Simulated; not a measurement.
**HfTi2V13: random occupations of a lattice**

The task, for HfTi2V13: see how the arrangement of the elements on one lattice changes energy, volume and gap.

Program: an electronic-structure code. Level of theory: DFT PBEsol, scalar-relativistic, plane waves, PAW. These are calculated values, not measurements.

## (1) The system as given

The cell holds 16 atoms (HfTi2V13): a = 6.712 Å, b = 6.712 Å, c = 6.712 Å, α = 109.47°, β = 109.47°, γ = 109.47°.

The sites of an ideal fcc lattice, at a guessed lattice constant, take 2 Ti, 1 Hf, 13 V (sublattices apart by semicolons), with a shake of 0.02 Å. Warren-Cowley parameters of the first shell (negative: unlike neighbours preferred): Hf-Ti -0.33, Hf-V -0.03, Ti-V -0.03. In a cell this small the draw can fall short of the order aimed at.

Coordinates:

```
Ti V Hf
1.0
    -3.87532    3.87532   -3.87532
     3.87532    3.87532    3.87532
     3.87532   -3.87532   -3.87532
Ti V Hf
2 13 1
Cartesian
  1.9382 1.9157 -3.9136
  -1.9405 3.8643 -1.9707
  1.9556 -1.9335 -3.8777
  3.8791 3.8419 0.0224
  1.9481 -0.0152 -1.9044
  3.9045 1.9733 -1.9178
  3.8708 0.0037 -0.0028
  -1.9064 1.9183 -3.8529
  0.0081 1.9387 -1.9333
  1.8949 3.8771 -1.9196
  0.0271 0.0106 0.0092
  1.9265 1.9686 -0.0221
  -0.0203 5.8172 -1.9279
  3.8559 0.0019 -3.8686
  1.9372 3.8783 1.9199
  3.8607 -1.9432 -1.9506
```

## (2) Relaxing on a coarse mesh

A cheap relaxation: coarse mesh, no symmetry, loose thresholds.

input.yaml reads:

```yaml
crystal:
  lattice:
    - [-3.87532082, 3.87532082, -3.87532082]
    - [3.87532082, 3.87532082, 3.87532082]
    - [3.87532082, -3.87532082, -3.87532082]
  atoms:
    - { symbol: Ti, position: [0.7521055097, 0.4972298133, 0.7550109086] }
    - { symbol: Ti, position: [0.7528454755, 0.2482142865, 0.0039009377] }
    - { symbol: V, position: [0.2508458822, 0.0028430246, 0.752623538] }
    - { symbol: V, position: [0.4927975593, 0.9961686419, 0.4975956192] }
    - { symbol: V, position: [0.24374804, 0.2493856554, 0.497061657] }
    - { symbol: V, position: [0.5020315421, 0.7583591884, 0.7511921383] }
    - { symbol: V, position: [0.0008414281, 0.4998919495, 0.4997805773] }
    - { symbol: V, position: [0.7446102498, 0.0015429793, 0.2511457468] }
    - { symbol: V, position: [0.499578501, 0.2511761137, 0.2504827565] }
    - { symbol: V, position: [0.7478958722, 0.7447094038, 0.4921574122] }
    - { symbol: V, position: [0.0001766891, 0.0048697236, 0.0023075936] }
    - { symbol: V, position: [0.2568443683, 0.502544326, 0.2514106631] }
    - { symbol: V, position: [0.9992931309, 0.7479293696, 0.2461213001] }
    - { symbol: V, position: [0.4993684947, 0.4977296926, 0.996617923] }
    - { symbol: V, position: [0.2526698342, 0.7503233653, 0.0022317566] }
    - { symbol: Hf, position: [0.0009463308, 0.2473965654, 0.7497775716] }
  symmetry: { detect: false }
basis:
  ecutwfc: 420
kpoints:
  mp_grid: { grid: [3, 3, 3], shift: [0.0, 0.0, 0.0] }
hamiltonian:
  xc: pbesol
scf:
  occupations: { method: gaussian, width: 0.1 }
  lower_state_search: "off"
output:
  forces: true
  stress: true
  eigenvalues: true
relax:
  adjacent_minimum: "off"
  f_tol: 0.04
  max_steps: 50
  cell: { stress_tol: 0.3 }
```

Command:

```console
$ dft run input.yaml --threads 4 --pin off --max-ram 9216MiB --backend cpu --events-out ev --progress --plain --runs-dir out
```

Output, shortened:

```text
Warning: RAYON_NUM_THREADS=4 ignored (pool sized by the plan → 4); use --threads N
[...]
Pseudopotentials: kind: paw
Pseudopotential: Ti, paw, valence charge 12, recommended cutoff 420 eV (normal), Ti.paw
Pseudopotential: V, paw, valence charge 13, recommended cutoff 420 eV (normal), V.paw
Pseudopotential: Hf, paw, valence charge 26, recommended cutoff 420 eV (normal), Hf.paw
Functional definition: PBEsol
[...]
Crystal: 16 atoms, lattice volume = 232.800 Å³
Basis set: ecut = 420 eV, 4537 PW (Γ), exchange–correlation on 90×90×90 points (8 copies of the dense FFT grid, shifted against one another)
Bands: 132, of which v1, the nominal top of the filled ones, is band 110 counted from 1 (109 counted from 0)
Symmetry: 1 space group operations
k-points: 14 of 27 (time reversal used)
[...]
SCF iter   1: F=—  HF=-58049.581960 eV  |F-HF|=—  |Δ(HF+E_count)|=         —  Δρ=1.02e-2  dr2=2.32e-1  ethr=1.77e-3  ⟨swp⟩=7.4  Hψ=6366  notcnv=0
[...]
relax step   1: F+E_penalty+E_count = -58049.53255033 eV  Δ(F+E_penalty+E_count) = +0.000e0 eV  max|allowed force component| = 1.125e0 eV/Å  Δτ_max = 0.0000 Å  P = -3.272 GPa  Ω = 232.800 Å³  (8 SCF iters, dr2 threshold 1.00e-7 eV, accepted)
[...]
relax step   4: F+E_penalty+E_count = -58050.62060532 eV  Δ(F+E_penalty+E_count) = -4.731e-1 eV  max|allowed force component| = 7.732e-1 eV/Å  Δτ_max = 0.1954 Å  P = -6.757 GPa  Ω = 237.432 Å³  energy of the carried Pulay correction = -1.717e-3 eV  (8 SCF iters, dr2 threshold 1.60e-6 eV, accepted)
[...]
relax step   7: F+E_penalty+E_count = -58052.79655302 eV  Δ(F+E_penalty+E_count) = -7.012e-1 eV  max|allowed force component| = 3.597e-1 eV/Å  Δτ_max = 0.1285 Å  P = -1.300 GPa  Ω = 223.965 Å³  energy of the carried Pulay correction = +3.371e-3 eV  (8 SCF iters, dr2 threshold 1.60e-6 eV, accepted)
[...]
relax step  10: F+E_penalty+E_count = -58053.48847322 eV  Δ(F+E_penalty+E_count) = -2.422e-2 eV  max|allowed force component| = 8.366e-2 eV/Å  Δτ_max = 0.0433 Å  P = +0.037 GPa  Ω = 220.925 Å³  energy of the carried Pulay correction = +4.561e-3 eV  (7 SCF iters, dr2 threshold 1.60e-6 eV, accepted)
[...]
relax step  13: F+E_penalty+E_count = -58053.55086915 eV  Δ(F+E_penalty+E_count) = -2.684e-3 eV  max|allowed force component| = 7.310e-2 eV/Å  Δτ_max = 0.0130 Å  P = -0.573 GPa  Ω = 222.339 Å³  energy of the carried Pulay correction = -5.157e-4 eV  (6 SCF iters, dr2 threshold 1.60e-6 eV, accepted)
relax step  14: F+E_penalty+E_count = -58053.55441752 eV  Δ(F+E_penalty+E_count) = -3.548e-3 eV  max|allowed force component| = 4.213e-2 eV/Å  Δτ_max = 0.0169 Å  P = +0.133 GPa  Ω = 221.528 Å³  energy of the carried Pulay correction = -2.113e-4 eV  (6 SCF iters, dr2 threshold 1.56e-6 eV, accepted)
relax step  15: F+E_penalty+E_count = -58053.55527216 eV  Δ(F+E_penalty+E_count) = -8.546e-4 eV  max|allowed force component| = 1.813e-2 eV/Å  Δτ_max = 0.0102 Å  P = +0.027 GPa  Ω = 221.610 Å³  energy of the carried Pulay correction = -2.439e-4 eV  (6 SCF iters, dr2 threshold 2.35e-7 eV, accepted)
[...]
SCF iter   3: F=—  HF=-58053.555539 eV  |F-HF|=—  |Δ(HF+E_count)|=   3.31e-7  Δρ=3.50e-6  dr2=1.63e-8  ethr=7.83e-11  ⟨swp⟩=2.0  Hψ=3189  notcnv=0
[...]
```

## (3) More of the same log: elements placed on the fcc lattice at random

The log, continued:

```text
SCF iter   4: F=-58053.555539 eV  HF=-58053.555539 eV  |F-HF|=3.00e-9  |Δ(HF+E_count)|=   1.09e-8  Δρ=1.57e-6  dr2=3.18e-9  ethr=7.43e-12  ⟨swp⟩=2.8  Hψ=3230  notcnv=0
iter 5 did not close the SCF: its close was put off for the readings that it lacked (scf_convergence_deferred on its scf_iter line)
SCF iter   5: F=-58053.555539 eV  HF=-58053.555539 eV  |F-HF|=6.62e-10  |Δ(HF+E_count)|=  8.29e-10  Δρ=8.59e-7  dr2=8.29e-10  ethr=1.45e-12  ⟨swp⟩=2.0  Hψ=2506  notcnv=0
SCF iter   6: F=-58053.555539 eV  HF=-58053.555539 eV  |F-HF|=4.37e-11  |Δ(HF+E_count)|=  2.91e-10  Δρ=1.94e-7  dr2=6.75e-11  ethr=1.00e-12  ⟨swp⟩=3.9  Hψ=5726  notcnv=0
SCF 16 converged in 6 iterations: F = -58053.555539 eV  dr2 = 6.75e-11
relax step  16: F+E_penalty+E_count = -58053.55553926 eV  Δ(F+E_penalty+E_count) = -2.671e-4 eV  max|allowed force component| = 1.832e-2 eV/Å  Δτ_max = 0.0000 Å  P = +0.028 GPa  Ω = 221.610 Å³  stress off target by 1.22e-1 GPa  SCF on the basis re-selected at this cell (its energy is not comparable with the rows above)  (6 SCF iters)
basis re-selected at this cell: Δ(F+E_penalty+E_count) = -2.671e-4 eV, ΔP = +0.001 GPa vs the last step (what re-selecting the basis moved, of the pressure what is left beyond the Pulay correction that the steps carried, after the strain that the cell walked since its last selection, with what the two solves' SCF thresholds leave and, on support functions, any second-order correction that the steps lacked; it is no measure of the basis error at this ecutwfc). This SCF's stress stands 1.22e-1 GPa from its target on what of the cell is left free (relax.cell.stress_tol is 3.00e-1 GPa) and its largest allowed force component is 1.83e-2 eV/Å (relax.f_tol is 4.00e-2 eV/Å): within both
SCF converged after 6 iterations
Free energy (F): -58053.555539 eV
Harris-Foulkes:  -58053.555539 eV  (|F-HF|=4.37e-11)
Internal energy: -58053.429724 eV  (E = F + TS)
E sigma→0 (E₀):  -58053.492632 eV
Entropy (-TS):   -0.125815 eV (-7.863 meV/atom)
Fermi energy:    17.102537 eV
--- Per-component energies (eV) ---
  E_band       = -1996.819061
  E_kinetic    = 5363.237811
  E_local      = -18427.714541  (includes V_loc(G=0)·N_el)
  E_nonlocal   = -1784.905731
  E_hartree    = 8506.826763
  E_xc         = -2181.056335
  E_vxc        = -2661.042349  (∫ρ·V_xc dr)
  E_paw        = -22982.095051  (= ΣΔE_a)
  E_vpaw       = -1500.051801  (= ΣTr[D̂ρ^β])
  E_aug_tail   = 0.003552  (compensation charges beyond the density's cutoff)
  E_ewald      = -26551.201880
  E_core_change = 3.475689  (= ΣΔE_core)
  E_smearing   = -0.125815  (= −TS)
  E_closure    = 0.000000  (closes the sum)
  Σ components = -58053.555539   (vs F -58053.555539, Δ=0.00e0)
--- Forces (eV/Å), atoms counted from 1 ---
  atom   1  Ti    -0.00282892     0.00405701    -0.00268563
  atom   2  Ti     0.00374196     0.00341281    -0.00440801
  atom   3  V      0.00393835    -0.00131145    -0.00037963
  atom   4  V     -0.00579616    -0.00421633     0.00360512
  atom   5  V     -0.01086024    -0.00518024     0.01501931
  atom   6  V     -0.01181364     0.00083804    -0.00576369
  atom   7  V      0.00045470     0.00283479     0.00550795
  atom   8  V      0.00414856    -0.01158049    -0.00101875
  atom   9  V      0.00216639     0.00235686     0.00441851
  atom  10  V     -0.01200669     0.01112058     0.01078437
  atom  11  V      0.00407928    -0.00177323    -0.01832469
  atom  12  V      0.00153733     0.00196627    -0.01607976
  atom  13  V      0.00630386     0.00299668     0.00034305
  atom  14  V      0.01468107     0.00159431    -0.01063761
  atom  15  V     -0.00028360    -0.01010500     0.01040857
  atom  16  Hf     0.00253776     0.00298961     0.00921088
  max |Σ_I F_I| component: 2.44e-7 eV/Å
--- Stress (GPa, compression-positive) ---
        0.086805      -0.039226       0.004286
       -0.039226       0.074999      -0.017154
        0.004286      -0.017154      -0.079231
  P = ⅓ Tr σ = 0.0275 GPa (0.275 kbar)
--- Band table (eV; the first three rows and the last of 14) ---
  k-point 0: bands = ["-46.3415", "-46.2251", "-46.2034", "-46.1984", "-46.1859", "-46.1796", "-46.1745", "-46.1637", "-46.1527", "-46.1388", "-46.1219", "-46.0892", "-46.0218", "-43.6407", "-38.7597", "-38.7067", "-20.6399", "-20.6197", "-20.5738", "-20.5379", "-20.5172", "-20.4986", "-20.4603", "-20.4394", "-20.3959", "-20.3850", "-20.3648", "-20.3528", "-20.2978", "-20.2526", "-20.2356", "-20.2137", "-20.2004", "-20.1839", "-20.1485", "-20.1308", "-20.1108", "-20.1016", "-20.0924", "-20.0787", "-20.0678", "-20.0547", "-19.9942", "-19.9740", "-19.9704", "-19.9145", "-19.8962", "-19.8803", "-19.8613", "-19.8319", "-19.8166", "-19.8080", "-19.7931", "-19.7730", "-19.7227", "-15.2785", "-15.1752", "-15.1511", "-15.1432", "-15.1142", "-15.0121", "-12.4470", "-12.4373", "-12.4075", "6.3579", "6.3635", "6.3707", "6.3735", "6.3764", "6.3857", "6.3869", "10.4075", "13.7797", "13.8059", "13.9556", "14.0434", "14.0782", "14.1930", "14.2155", "14.2864", "14.6980", "14.7708", "14.8121", "14.8480", "14.8605", "14.9154", "15.0007", "15.0985", "15.6983", "15.7566", "15.8030", "15.8372", "15.8891", "15.9721", "15.9908", "16.0209", "16.0562", "16.0849", "16.3054", "16.3877", "16.4721", "16.5208", "16.6195", "16.6403", "16.6758", "16.7179", "16.7658", "16.7998", "16.8739", "17.0006", "17.3324", "17.5325", "17.8066", "17.8609", "17.9495", "18.0017", "18.0409", "18.0673", "18.0758", "18.1021", "18.3284", "18.8215", "18.9739", "18.9910", "19.0810", "19.1265", "19.1364", "19.1810", "19.2845", "19.3456", "19.4283", "19.4409"]
  k-point 1: bands = ["-46.3263", "-46.2589", "-46.2035", "-46.1994", "-46.1852", "-46.1791", "-46.1749", "-46.1633", "-46.1419", "-46.1329", "-46.1145", "-46.0893", "-46.0272", "-43.6407", "-38.7598", "-38.7066", "-20.6214", "-20.5882", "-20.5632", "-20.5447", "-20.5298", "-20.5064", "-20.4799", "-20.4498", "-20.4197", "-20.3982", "-20.3459", "-20.3348", "-20.3207", "-20.3068", "-20.2827", "-20.2601", "-20.1871", "-20.1569", "-20.1282", "-20.1152", "-20.0858", "-20.0766", "-20.0659", "-20.0479", "-20.0367", "-20.0172", "-19.9934", "-19.9768", "-19.9533", "-19.9223", "-19.9169", "-19.8998", "-19.8716", "-19.8407", "-19.8287", "-19.8157", "-19.7979", "-19.7781", "-19.7250", "-15.2772", "-15.1748", "-15.1524", "-15.1430", "-15.1141", "-15.0132", "-12.4471", "-12.4377", "-12.4078", "6.3579", "6.3634", "6.3707", "6.3735", "6.3764", "6.3857", "6.3870", "10.9697", "12.4580", "13.9909", "14.0095", "14.1218", "14.2002", "14.2092", "14.2968", "14.3377", "14.3590", "14.3967", "14.4317", "14.7295", "14.7452", "14.8818", "14.9105", "14.9277", "15.2654", "15.7405", "15.7846", "15.9271", "15.9395", "16.1619", "16.2131", "16.2938", "16.3568", "16.3821", "16.4364", "16.4721", "16.5335", "16.6963", "16.7706", "16.8202", "16.9071", "16.9476", "17.0586", "17.1632", "17.2116", "17.2464", "17.3053", "17.4293", "17.5219", "17.5677", "17.6024", "17.6366", "17.7288", "17.8725", "18.0806", "18.5382", "18.5781", "18.6650", "18.8150", "18.8648", "18.9924", "19.0704", "19.1406", "19.1711", "19.2194", "19.3177", "19.3433", "19.5565"]
  k-point 2: bands = ["-46.3167", "-46.2485", "-46.2244", "-46.2116", "-46.1933", "-46.1859", "-46.1725", "-46.1507", "-46.1443", "-46.1286", "-46.1096", "-46.0730", "-46.0373", "-43.6407", "-38.7599", "-38.7065", "-20.6098", "-20.5780", "-20.5492", "-20.5327", "-20.5207", "-20.4729", "-20.4615", "-20.4456", "-20.4139", "-20.3888", "-20.3682", "-20.3474", "-20.3313", "-20.2989", "-20.2844", "-20.2447", "-20.2349", "-20.2000", "-20.1749", "-20.1475", "-20.1139", "-20.0872", "-20.0790", "-20.0419", "-20.0148", "-19.9928", "-19.9720", "-19.9588", "-19.9441", "-19.9214", "-19.8993", "-19.8831", "-19.8810", "-19.8476", "-19.8260", "-19.8238", "-19.7988", "-19.7781", "-19.7215", "-15.2804", "-15.1772", "-15.1532", "-15.1421", "-15.1135", "-15.0119", "-12.4471", "-12.4387", "-12.4099", "6.3578", "6.3634", "6.3707", "6.3734", "6.3760", "6.3854", "6.3864", "11.2408", "13.2384", "13.5756", "13.7205", "13.9360", "14.1075", "14.2622", "14.4182", "14.4754", "14.5217", "14.7203", "14.8424", "14.8691", "14.9597", "15.0581", "15.2473", "15.3808", "15.5523", "15.7356", "15.7995", "15.8469", "15.8951", "15.9200", "15.9807", "16.0638", "16.1379", "16.2310", "16.2565", "16.3037", "16.3417", "16.4516", "16.4621", "16.5403", "16.6236", "16.6721", "16.7878", "16.8362", "16.8466", "16.9498", "17.0576", "17.2449", "17.2891", "17.3770", "17.4422", "17.4980", "17.5655", "17.7016", "18.2188", "18.5969", "18.6693", "18.6965", "18.7592", "18.9382", "19.1411", "19.1797", "19.2466", "19.3033", "19.3567", "19.4021", "19.4447", "19.4996"]
  k-point 13: bands = ["-46.3075", "-46.2618", "-46.2267", "-46.2152", "-46.2033", "-46.1796", "-46.1705", "-46.1449", "-46.1358", "-46.1269", "-46.0991", "-46.0883", "-46.0368", "-43.6407", "-38.7599", "-38.7065", "-20.6494", "-20.6019", "-20.5965", "-20.5836", "-20.5544", "-20.5023", "-20.4645", "-20.4561", "-20.4055", "-20.3325", "-20.3053", "-20.2922", "-20.2802", "-20.2602", "-20.2311", "-20.2111", "-20.2001", "-20.1769", "-20.1536", "-20.1285", "-20.1081", "-20.0972", "-20.0887", "-20.0742", "-20.0590", "-20.0288", "-20.0214", "-19.9946", "-19.9839", "-19.9710", "-19.9086", "-19.8741", "-19.8599", "-19.8368", "-19.8195", "-19.7970", "-19.7917", "-19.7661", "-19.7239", "-15.2773", "-15.1746", "-15.1538", "-15.1421", "-15.1136", "-15.0131", "-12.4476", "-12.4376", "-12.4079", "6.3580", "6.3634", "6.3708", "6.3736", "6.3764", "6.3858", "6.3870", "11.4808", "12.7597", "12.9259", "13.5039", "13.9536", "13.9726", "14.0005", "14.0144", "14.1501", "14.3141", "14.4604", "14.5635", "14.6830", "14.8681", "14.9538", "15.4235", "15.4995", "15.5984", "15.6567", "15.8637", "15.9102", "15.9687", "16.0138", "16.0917", "16.1243", "16.2127", "16.2689", "16.2885", "16.3451", "16.3817", "16.6153", "16.7297", "16.8607", "16.9912", "17.1183", "17.1503", "17.1649", "17.2769", "17.4125", "17.5645", "17.6583", "17.7653", "17.8532", "17.9492", "18.0628", "18.1785", "18.2409", "18.3392", "18.4157", "18.4818", "18.6627", "18.7342", "18.7723", "18.8657", "18.9388", "19.0467", "19.1580", "19.2939", "19.3255", "19.4065", "19.4164"]
--- Relaxed structure (14 steps of the walk, 14 accepted, 2 SCFs on fresh bases) ---
  F+E_penalty+E_count = -58053.55553926 eV   max|allowed force component| = 1.832e-2 eV/Å   (the final SCF, on the basis selected at the relaxed cell)
  cell:  # Å, volume = 221.6097 Å³
    - [-4.298762350696713, 3.0091883582559507, -4.157557614866891]
    - [4.23093790794148, 3.0898237640299393, 4.306017463396113]
    - [4.3291365472103776, -3.1576482067851726, -4.3363916599097765]
  atoms:
    - { symbol: Ti, position: [0.7523297899429019, 0.5052274429187175, 0.7489709786254313] }
    - { symbol: Ti, position: [0.7345112223300356, 0.2378243660383729, 0.013093877117806046] }
    - { symbol: V, position: [0.23744713941580742, -0.008728972534303433, 0.7437548250442649] }
    - { symbol: V, position: [0.4636535617009873, 0.9701352355311166, 0.486462965100946] }
    - { symbol: V, position: [0.24704730237826417, 0.24493454501898673, 0.4864931901365328] }
    - { symbol: V, position: [0.49458428919478364, 0.739018425166313, 0.7462544020837683] }
    - { symbol: V, position: [0.013791037335540107, 0.5166445877627128, 0.4890019952100459] }
    - { symbol: V, position: [0.7472857532700985, -0.006878989013242302, 0.2548040648020156] }
    - { symbol: V, position: [0.4955980688525304, 0.2504056249788279, 0.25822020891500125] }
    - { symbol: V, position: [0.7358235539217786, 0.7330300110256022, 0.4885074230292911] }
    - { symbol: V, position: [0.0020301021091153272, 0.003300625190713021, 0.0102285885485289] }
    - { symbol: V, position: [0.26255180169466547, 0.5051304915478607, 0.2512842199864876] }
    - { symbol: V, position: [1.0044650838993046, 0.7592519514980614, 0.2498003950741824] }
    - { symbol: V, position: [0.5204655399964397, 0.5108860646601678, 1.0127793988722074] }
    - { symbol: V, position: [0.28288676430007337, 0.7848491893818662, 0.011188609311237052] }
    - { symbol: Hf, position: [0.0021278975576751735, 0.25528349972822806, 0.748572957742254] }
```

Run time: 2.3 min. Hardware: 4 threads of Intel Xeon 6975P-C (Granite Rapids), shared host; peak memory 1.3 GiB.

Step by step:

```tsv
step	energy from step 1 (eV/cell)	largest force component (eV/Å)	pressure (GPa)	volume (Å³)
1	0.0000	1.1247	-3.27	232.80
2	-0.4882	0.2994	1.73	225.42
3	-0.6150	0.3850	-0.89	228.90
4	-1.0881	0.7732	-6.76	237.43
5	-1.2409	0.9354	-6.15	236.85
6	-2.5628	0.5274	-2.46	227.43
7	-3.2640	0.3597	-1.30	223.97
8	-3.6312	0.5758	1.55	219.64
9	-3.9317	0.2216	0.24	220.63
10	-3.9559	0.0837	0.04	220.93
11	-3.9610	0.0310	-0.01	220.98
12	-4.0156	0.0316	0.53	220.98
13	-4.0183	0.0731	-0.57	222.34
14	-4.0219	0.0421	0.13	221.53
15	-4.0227	0.0181	0.03	221.61
16	-4.0230	0.0183	0.03	221.61
```

Step 1 is the start. Steps 12, 16 repeat the geometry before on a plane-wave basis chosen anew for that cell, so the energy can jump there without any move; the table keeps such jumps.

| input's cell | before | after | change |
| --- | --- | --- | --- |
| a (Å) | 6.712 | 6.695 | -0.3 % |
| b (Å) | 6.712 | 6.782 | +1.0 % |
| c (Å) | 6.712 | 6.893 | +2.7 % |
| α (°) | 109.47 | 102.49 | -6.98° |
| β (°) | 109.47 | 102.62 | -6.85° |
| γ (°) | 109.47 | 126.17 | +16.69° |
| volume (Å³/atom) | 14.55 | 13.85 | -4.8 % |

Largest move: V15, 0.18 Å, apart from the change of the cell.

(Continued in part 2 of 2.)
